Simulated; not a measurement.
# BaPtO2 (element-swapped structure): how the settings move a single-point run

Aim: see which settings change the result for BaPtO2 (element-swapped structure), by how much, and at what cost.

Computed with an electronic-structure code (reference: DFT PBE, plane waves, PAW, scalar-relativistic, no spin polarisation, unless a step's input says otherwise).

### 1 The system as given

Symmetry: R-3m, No. 166, trigonal system. The conventional cell has a = 3.379 Å, b = 3.379 Å, c = 16.865 Å, α = 90.00°, β = 90.00°, γ = 120.00°. Pt (site symmetry -3m) is surrounded by 6 O at 2.51 Å. Ba (site symmetry -3m) has 6 O at 2.31 Å as nearest neighbours. O (site symmetry 3m) is surrounded by 3 Ba at 2.31 Å and 3 Pt at 2.51 Å.

As a file:

```xyz
4
Lattice="1.6893 2.9260 0.0000 -1.6893 2.9260 0.0000 0.0000 -1.9507 5.6217" Properties=species:S:1:pos:R:3 pbc="T T T"
Pt    0.0000    0.0000    0.0000
Ba    0.0000    1.9507    2.8108
O     0.0000    0.0000    4.0426
O     0.0000    3.9013    1.5791
```

### 2 The reference run

Contents of input.yaml:

```yaml
crystal:
  lattice:
    - [1.689316, 2.925979, 0.0]
    - [-1.689316, 2.925979, 0.0]
    - [0.0, -1.950653, 5.621695]
  atoms:
    - { symbol: Pt, position: [0.0, 0.0, 0.0] }
    - { symbol: Ba, position: [0.5, 0.5, 0.5] }
    - { symbol: O, position: [0.2397, 0.2397, 0.7191] }
    - { symbol: O, position: [0.7603, 0.7603, 0.2809] }
  symmetry: { tolerance: 0.0003 }
kpoints:
  mp_grid: { grid: [6, 6, 6], shift: [0, 0, 0] }
magnetization:
  spin_polarized: false
scf:
  occupations: { method: fermi_dirac }
hamiltonian:
  pseudopotentials: { kind: paw }
  xc: pbe
basis:
  ecutwfc: 420
output:
  forces: true
  stress: true
  eigenvalues: true
```

Command:

```console
$ dft run input.yaml --threads 1 --pin off --max-ram 2560MiB --backend cpu --events-out ev --progress --plain --runs-dir out
```

Standard output, shortened:

```text
Warning: crystal.lattice misses the space group found at crystal.symmetry.tolerance 3.0e-4 in a digit that the deck types, which is why this is a warning: making the lattice exact moves one of its numbers by a whole unit of that number's last typed decimal, or more. The operation that it [...]
Warning: RAYON_NUM_THREADS=1 ignored (pool sized by the plan → 1); use --threads N
[...]
Pseudopotentials: kind: paw
Pseudopotential: Pt, paw, valence charge 18, recommended cutoff 420 eV (normal), Pt.paw
Pseudopotential: Ba, paw, valence charge 10, recommended cutoff 420 eV (normal), Ba.paw
Pseudopotential: O, paw, valence charge 6, recommended cutoff 420 eV (normal), O.paw
Functional definition: PBE
[...]
Crystal: 4 atoms, lattice volume = 55.575 Å³
Basis set: ecut = 420 eV, 1093 PW (Γ), exchange–correlation on 48×48×80 points (8 copies of the dense FFT grid, shifted against one another)
Bands: 24, of which v1, the nominal top of the filled ones, is band 20 counted from 1 (19 counted from 0)
Symmetry: 12 space group operations
Space group: R-3m (ITA 166), of the structure as read, at distance tolerance 1.1e-3 Å
k-points: 32 of 216
[...]
SCF iter   1: F=—  HF=-19603.160090 eV  |F-HF|=—  |Δ(HF+E_count)|=         —  Δρ=1.63e-2  dr2=1.28e-1  ethr=1.77e-3  ⟨swp⟩=7.0  Hψ=3787  notcnv=0
[...]
SCF iter   7: F=-19603.139212 eV  HF=-19603.139212 eV  |F-HF|=8.44e-9  |Δ(HF+E_count)|=   3.05e-8  Δρ=7.59e-6  dr2=2.04e-8  ethr=2.50e-10  ⟨swp⟩=7.4  Hψ=4094  notcnv=0
[...]
SCF converged after 7 iterations
Free energy (F): -19603.139212 eV
[...]
E sigma→0 (E₀):  -19603.070725 eV
Entropy (-TS):   -0.136975 eV (-34.244 meV/atom)
Fermi energy:    14.556320 eV
[...]
--- Forces (eV/Å), atoms counted from 1 ---
  atom   1  Pt     0.00000000     0.00000000     0.00000000
  atom   2  Ba    -0.00000000     0.00000000     0.00000000
  atom   3  O      0.00000000    -0.00000014     4.77179662
  atom   4  O      0.00000000     0.00000014    -4.77179662
[...]
--- Stress (GPa, compression-positive) ---
       40.386635       0.000000      -0.000000
        0.000000      40.386635       0.000001
        0.000000       0.000001      19.565554
  P = ⅓ Tr σ = 33.4463 GPa (334.463 kbar)
--- Band table (eV; the first three rows and the last of 32) ---
  k-point 0: bands = ["-82.9508", "-37.3232", "-37.1502", "-37.1502", "-11.7714", "-4.5052", "-2.6406", "4.8716", "4.8716", "5.5056", "8.3291", "9.7111", "9.7111", "11.0565", "12.0693", "12.0693", "12.2545", "12.6128", "12.6128", "13.6327", "13.6327", "15.0705", "20.9635", "21.4348"]
[...]
```

Run time: 2.1 s. Hardware: 1 thread of Arm Neoverse V2, shared host; peak memory 0.34 GiB.

### 3 Variant: n_extra_bands 32, chi_scale 0.0

input.yaml, as its differences from that of step 2:

```diff
@@ -17,2 +17,4 @@
   occupations: { method: fermi_dirac }
+  n_extra_bands: 32
+  initial_density: { chi_scale: 0.0 }
 hamiltonian:
```

Command:

```console
$ dft run input.yaml --threads 1 --pin off --max-ram 2560MiB --backend cpu --events-out ev --progress --plain --runs-dir out
```

Standard output, shortened:

```text
Warning: crystal.lattice misses the space group found at crystal.symmetry.tolerance 3.0e-4 in a digit that the deck types, which is why this is a warning: making the lattice exact moves one of its numbers by a whole unit of that number's last typed decimal, or more. The operation that it [...]
Warning: RAYON_NUM_THREADS=1 ignored (pool sized by the plan → 1); use --threads N
scf.n_extra_bands = 32 over 20 filled bands (N_el = 40.0): the run solves 52 bands
[...]
[... 5 set-up lines as earlier in the session ...]
[...]
Crystal: 4 atoms, lattice volume = 55.575 Å³
Basis set: ecut = 420 eV, 1093 PW (Γ), exchange–correlation on 48×48×80 points (8 copies of the dense FFT grid, shifted against one another)
Bands: 52, of which v1, the nominal top of the filled ones, is band 20 counted from 1 (19 counted from 0)
[... 2 set-up lines as earlier in the session ...]
k-points: 32 of 216
[...]
SCF iter   1: F=—  HF=-19612.221776 eV  |F-HF|=—  |Δ(HF+E_count)|=         —  Δρ=2.33e-1  dr2=5.78e1  ethr=3.10e-3  ⟨swp⟩=6.7  Hψ=9154  notcnv=0  defer=487
[...]
SCF iter  10: F=-19603.139212 eV  HF=-19603.139212 eV  |F-HF|=7.02e-9  |Δ(HF+E_count)|=   1.22e-7  Δρ=6.12e-6  dr2=2.21e-8  ethr=2.50e-10  ⟨swp⟩=15.2  Hψ=11919  notcnv=0
[...]
SCF converged after 10 iterations
Free energy (F): -19603.139212 eV
[...]
E sigma→0 (E₀):  -19603.070725 eV
Entropy (-TS):   -0.136974 eV (-34.243 meV/atom)
Fermi energy:    14.556366 eV
[...]
--- Forces (eV/Å), atoms counted from 1 ---
  atom   1  Pt     0.00000000     0.00000000     0.00000000
  atom   2  Ba     0.00000000     0.00000000     0.00000000
  atom   3  O     -0.00000000    -0.00000014     4.77177292
  atom   4  O      0.00000000     0.00000014    -4.77177292
[...]
--- Stress (GPa, compression-positive) ---
       40.386589      -0.000000      -0.000000
        0.000000      40.386589       0.000001
        0.000000       0.000001      19.565727
  P = ⅓ Tr σ = 33.4463 GPa (334.463 kbar)
--- Band table (eV; the first three rows and the last of 32) ---
[...]
```

Run time: 4.1 s. Hardware: 1 thread of Arm Neoverse V2, shared host; peak memory 0.36 GiB.

With the changed band count and start the energy agrees within 0.5 meV/atom. Cost: 10 SCF cycles against 7, 4.1 s against 2.1 s.

### 4 Changing settings: hubbard.sites [{species: Pt, l: d, u_eff: 4.0}], hubbard.double_counting fll

input.yaml, as its differences from that of step 2:

```diff
@@ -20,2 +20,3 @@
   xc: pbe
+  hubbard: { sites: [{ species: Pt, l: d, u_eff: 4.0 }], double_counting: fll }
 basis:
```

Command:

```console
$ dft run input.yaml --threads 1 --pin off --max-ram 2560MiB --backend cpu --events-out ev --progress --plain --runs-dir out
```

Standard output:

```text
Warning: crystal.lattice misses the space group found at crystal.symmetry.tolerance 3.0e-4 in a digit that the deck types, which is why this is a warning: making the lattice exact moves one of its numbers by a whole unit of that number's last typed decimal, or more. The operation that it misses by the most changes a squared length by the fraction 1.27e-6. The run uses the lattice that is a stretch of the typed one, with no rotation, onto the one that keeps every operation to a double's rounding (on a very oblique basis the stretch itself rounds by more); the deck's lattice vector that moved farthest moved by 1.24e-6 Å. To run the lattice as typed, set crystal.symmetry.tolerance under 1.27e-6, the least fraction by which an operation that the lattice misses changes a squared length (the same key also sets how far an atom may lie from its image, so lowering it can lose operations that the atoms keep only within it), or set crystal.symmetry.detect: false (a key that needs symmetry detection or time reversal refuses this as the deck is read). crystal.lattice made exact, in Å and degrees: [[1.689315381646709, 2.9259800710197075, 8.674669020040486e-8], [-1.689315381646709, 2.9259800710197075, 8.674669020040486e-8], [0.0, -1.9506535473465023, 5.62169494216888]]. Pasted over the deck's crystal.lattice, beside positions in fractional coordinates, it runs the same cell (given as lengths and angles, that cell in the form's own orientation, a rigid turn of the misfit's size from the one run here, for which a checkpoint.post_process_only pass over this run's state can be refused: where this run relaxes nothing, give such a pass this deck's own crystal.lattice, as typed; behind a relaxation, as crystal.lattice, the state's own cell, identity.cell in its checkpoint.json), and a matrix so pasted ends this notice, except on a very skew basis of the lattice, where the rounding of the pasted numbers themselves can read as a misfit: the cell is then moved again, and that move is told again. The lattice as run is in this notice's lattice.as_run_ang field (Run.prep()["deck_notices"] in Python, the deck_notice line of an events file, deck_notices of dft run --dry-run=json, or deck_notices in record.json in the deck's checkpoint.write directory).
Warning: RAYON_NUM_THREADS=1 ignored (pool sized by the plan → 1); use --threads N
Pt: projections on atomic orbitals take those of the free atom [Kr 4d10 4f14] 5s2 5p6 5d9 6s1, of charge +0.00 (hamiltonian.pseudopotentials.projection_atoms); the dataset's partial waves leave at most 9.1e-5 of an orbital's norm unspanned inside its sphere
Ba: projections on atomic orbitals take those of the free atom [Kr 4d10] 5s2 5p6 6s2, of charge +0.00 (hamiltonian.pseudopotentials.projection_atoms); the dataset's partial waves leave at most 9.7e-6 of an orbital's norm unspanned inside its sphere
O: projections on atomic orbitals take those of the free atom [He] 2s2 2p4, of charge +0.00 (hamiltonian.pseudopotentials.projection_atoms); the dataset's partial waves leave at most 1.9e-8 of an orbital's norm unspanned inside its sphere
Engine: dft, aarch64-unknown-linux-gnu
[... 5 set-up lines as earlier in the session ...]
  parameter kappa = 0.804
  parameter beta = 0.06672455060314922
  exchange = pbe_x(kappa = kappa, mu = beta*pi^2/3)
  correlation = pbe_c(beta = beta)
Crystal: 4 atoms, lattice volume = 55.575 Å³
Basis set: ecut = 420 eV, 1093 PW (Γ), exchange–correlation on 48×48×80 points (8 copies of the dense FFT grid, shifted against one another)
Bands: 24, of which v1, the nominal top of the filled ones, is band 20 counted from 1 (19 counted from 0)
[... 2 set-up lines as earlier in the session ...]
k-points: 32 of 216
Non-local potential: Pt, projectors of the file, l = 0: 3, l = 1: 2, l = 2: 2, l = 3: 1
Non-local potential: Ba, projectors of the file, l = 0: 3, l = 1: 2, l = 2: 2, l = 3: 2
Non-local potential: O, projectors of the file, l = 0: 2, l = 1: 2, l = 2: 1
PAW form: soft (Blöchl's): semilocal exchange-correlation on the pseudo side does not see the compensation charge
PAW one-centre angular grid: Pt, 590 points (default); XC on 64 Gauss nodes
PAW one-centre angular grid: Ba, 194 points (default); XC on 64 Gauss nodes
PAW one-centre angular grid: O, 110 points (default); XC on 64 Gauss nodes
Initial density: superposition of atomic densities (chi_scale 0.1, normalization cell, long waves of neutral atoms under a Hubbard term (reshape's long-wave potential 0.03 eV rms, cloud 2.81 Å wide))
Initial wavefunctions: pseudopotential atomic-orbital guess
Functional: x = pbe(κ = 0.804, μ = 0.2195149727645171), c = pbe(β = 0.06672455060314922)
SCF iter   1: F=—  HF=-19605.976052 eV  |F-HF|=—  |Δ(HF+E_count)|=         —  Δρ=1.11e-1  dr2=2.46e1  ethr=3.10e-3  ⟨swp⟩=9.0  Hψ=4480  notcnv=0
preconditioner: auto → Kerker (q_TF=auto, 2.583 Å⁻¹)  [metal: Δε(μ)=0.037 eV  Ē_g=10.107 eV  σ=0.100 eV  W_gap=0.09  n_scr=16 (ndim 8)  ℏωp=27.3 eV  f_vac=0.000  D(μ)=5.12/eV (n_scr^D=60)]
SCF iter   2: F=—  HF=-19603.107117 eV  |F-HF|=—  |Δ(HF+E_count)|=    2.87e0  Δρ=5.47e-2  dr2=6.70e0  ethr=3.10e-3  ⟨swp⟩=3.5  Hψ=1853  notcnv=0
SCF iter   3: F=—  HF=-19601.843055 eV  |F-HF|=—  |Δ(HF+E_count)|=    1.26e0  Δρ=2.25e-2  dr2=1.41e0  ethr=3.10e-3  ⟨swp⟩=3.5  Hψ=1601  notcnv=0
SCF iter   4: F=—  HF=-19601.580540 eV  |F-HF|=—  |Δ(HF+E_count)|=   2.63e-1  Δρ=2.58e-2  dr2=3.55e-1  ethr=3.10e-3  ⟨swp⟩=3.8  Hψ=1326  notcnv=0
SCF iter   5: F=—  HF=-19601.533450 eV  |F-HF|=—  |Δ(HF+E_count)|=   4.71e-2  Δρ=8.20e-3  dr2=4.59e-2  ethr=8.86e-4  ⟨swp⟩=2.2  Hψ=1487  notcnv=0
SCF iter   6: F=—  HF=-19601.529994 eV  |F-HF|=—  |Δ(HF+E_count)|=   3.46e-3  Δρ=2.39e-3  dr2=4.77e-3  ethr=1.15e-4  ⟨swp⟩=1.7  Hψ=930  notcnv=0
SCF iter   7: F=—  HF=-19601.530274 eV  |F-HF|=—  |Δ(HF+E_count)|=   2.80e-4  Δρ=4.68e-4  dr2=2.22e-4  ethr=1.19e-5  ⟨swp⟩=2.4  Hψ=1327  notcnv=0
SCF iter   8: F=—  HF=-19601.530328 eV  |F-HF|=—  |Δ(HF+E_count)|=   5.32e-5  Δρ=1.02e-4  dr2=5.62e-6  ethr=5.56e-7  ⟨swp⟩=2.1  Hψ=1252  notcnv=0
SCF iter   9: F=—  HF=-19601.530334 eV  |F-HF|=—  |Δ(HF+E_count)|=   6.49e-6  Δρ=2.83e-5  dr2=3.58e-7  ethr=1.40e-8  ⟨swp⟩=2.0  Hψ=1400  notcnv=0
SCF iter  10: F=-19601.530334 eV  HF=-19601.530334 eV  |F-HF|=8.53e-9  |Δ(HF+E_count)|=   2.20e-7  Δρ=7.81e-6  dr2=2.90e-8  ethr=2.50e-10  ⟨swp⟩=9.0  Hψ=4250  notcnv=0
SCF 1 converged in 10 iterations: F = -19601.530334 eV  dr2 = 2.90e-8
SCF converged after 10 iterations
Free energy (F): -19601.530334 eV
Harris-Foulkes:  -19601.530334 eV  (|F-HF|=8.53e-9)
Internal energy: -19601.404778 eV  (E = F + TS)
E sigma→0 (E₀):  -19601.467556 eV
Entropy (-TS):   -0.125556 eV (-31.389 meV/atom)
Fermi energy:    14.191813 eV
--- Per-component energies (eV) ---
  E_band       = -178.534341
  E_kinetic    = 1171.789869
  E_local      = -2727.234778  (includes V_loc(G=0)·N_el)
  E_nonlocal   = 360.536599
  E_hartree    = 1029.271353
  E_xc         = -580.583942
  E_vxc        = -631.034484  (∫ρ·V_xc dr)
  E_hubbard    = 1.532889  (on-site DFT+U / exact-exchange correction)
  E_vhub       = -14.968054  (the Hubbard potential's part of the band-sum identity)
  E_paw        = -14997.243886  (= ΣΔE_a)
  E_vpaw       = -396.165982  (= ΣTr[D̂ρ^β])
  E_aug_tail   = 0.004852  (compensation charges beyond the density's cutoff)
  E_ewald      = -3859.477734
  E_smearing   = -0.125556  (= −TS)
  E_closure    = 0.000000  (closes the sum)
  Σ components = -19601.530334   (vs F -19601.530334, Δ=0.00e0)
--- Forces (eV/Å), atoms counted from 1 ---
  atom   1  Pt     0.00000000    -0.00000000     0.00000000
  atom   2  Ba     0.00000000     0.00000000     0.00000000
  atom   3  O      0.00000000    -0.00000013     4.51283806
  atom   4  O      0.00000000     0.00000013    -4.51283806
  max |Σ_I F_I| component: 2.78e-17 eV/Å
--- Stress (GPa, compression-positive) ---
       40.700296      -0.000000      -0.000000
       -0.000000      40.700296       0.000001
       -0.000000       0.000001      19.178401
  P = ⅓ Tr σ = 33.5263 GPa (335.263 kbar)
--- Band table (eV; the first three rows and the last of 32) ---
  k-point 0: bands = ["-82.3006", "-36.7099", "-36.5328", "-36.5328", "-11.9707", "-4.6652", "-2.7943", "4.6771", "4.6771", "5.3368", "8.1102", "9.3746", "9.3746", "10.9169", "10.9370", "11.1751", "11.1751", "11.9147", "11.9147", "13.1487", "13.1487", "15.1071", "20.8100", "21.3810"]
  k-point 1: bands = ["-82.3005", "-36.7099", "-36.5328", "-36.5328", "-11.9660", "-4.7104", "-2.7473", "4.6707", "4.6707", "5.3247", "8.1838", "9.4815", "9.4815", "10.7554", "10.9440", "11.1724", "11.1724", "11.5653", "11.5653", "13.4538", "13.4538", "15.3681", "20.5938", "21.2526"]
  k-point 2: bands = ["-82.3003", "-36.7099", "-36.5328", "-36.5328", "-11.9564", "-4.7949", "-2.6589", "4.6581", "4.6581", "5.3011", "8.3564", "9.7900", "9.7900", "10.4283", "10.8572", "10.8572", "10.9545", "11.2753", "11.2753", "13.8735", "13.8735", "15.9704", "19.9297", "20.8991"]
  k-point 31: bands = ["-82.2988", "-36.7050", "-36.5583", "-36.5582", "-10.5882", "-4.5688", "-4.5679", "2.9191", "2.9980", "3.0647", "9.2530", "9.6849", "9.7277", "10.8863", "10.9850", "11.6797", "12.1228", "12.3830", "12.9139", "14.3735", "14.5685", "18.3340", "19.9210", "20.1875"]
Occupation matrices written to <dir>
```

It took 4.5 s on 1 thread of Arm Neoverse V2, shared host; peak memory 0.37 GiB.

Changing the Hubbard U moves the energy by +402.2 meV/atom, and the largest force goes from 4.77 to 4.51 eV/Å. The U term adds an energy of its own, so the shift says nothing about which run is better. Cost: 10 SCF cycles against 7, 4.5 s against 2.1 s.

(Part 1 of 2 ends here.)
